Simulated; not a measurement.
BSb (charge +1): a scan of the bond length, run with an electronic-structure code through its Python package.

The script, `bsb_scan.py`:
```python
'''Potential curve of BSb(+) along one bond.'''

import dft as az
import numpy as np


def main() -> None:
    molecule = (
        az.Crystal.molecule()
        .atom('B', [0.0, 0.0, 0.0])
        .atom('Sb', [0.0, 0.0, 2.28])
    )

    symbols = [site.symbol for site in molecule.cartesian_sites]
    start = np.array([site.position_ang for site in molecule.cartesian_sites])
    axis = (start[1] - start[0]) / np.linalg.norm(start[1] - start[0])
    moving = [1]
    lengths, energies = [1.94, 2.1, 2.28, 2.51, 2.85, 3.42, 4.1, 5.02], []
    for length in lengths:
        xyz = start.copy()
        xyz[moving] += (length - np.linalg.norm(start[1] - start[0])) * axis
        point = az.Crystal.molecule()
        for symbol, place in zip(symbols, xyz):
            point = point.atom(symbol, place.tolist())
        setup = point.calculation()
        setup = setup.basis(gaussian='def2-SVP')
        setup = setup.functional('pbe', dispersion='d3bj')
        setup = setup.charge(1).spin('collinear', total=3)
        report = setup.run(threads=1).report
        energies.append(report['free_energy_ev'])
        print(f'r = {length:6.3f} A  E = {energies[-1]:.5f} eV  <S^2> = {abs(report["mean_field"]["state"]["spin_squared"]):.3f}')

    print('energy above the lowest point (eV):', [round(e - min(energies), 3) for e in energies])


if __name__ == '__main__':
    main()
```


| r (Å) | E less the lowest row shown (eV) |
| --- | --- |
| 1.940 | 0.4977 |
| 2.100 | 0.0000 |
| 2.280 | ? |
| 2.510 | 0.2406 |
| 2.850 | 0.7598 |
| 3.420 | 1.3973 |

What is the missing energy at 2.280 Å?

A cubic in 1/r through the 5 rows shown, E = -11.9468 +132.7040/r -412.0535/r² +390.7829/r³ (eV, Å), gives -0.0378 eV at 2.280 Å. The run gave -0.0382 eV, a miss of 0.4 meV.

Reading the output:
- The basis set is modest, and single-reference methods fail as a bond breaks.
- def2 sets replace the cores of elements past krypton by effective core potentials.
- The species is open-shell (spin multiplicity 4).
- For an odd-electron ion, approximate functionals spread the charge over both fragments and lower the stretched end too much.
- Spin-orbit coupling of the heavy open-shell atom is left out.
- The spin state was assumed, and another may lie lower.
- Hardware and time: 18 s on 1 thread of AMD EPYC 7B13 (Zen 3), on a shared host, peak memory 0.18 GiB.
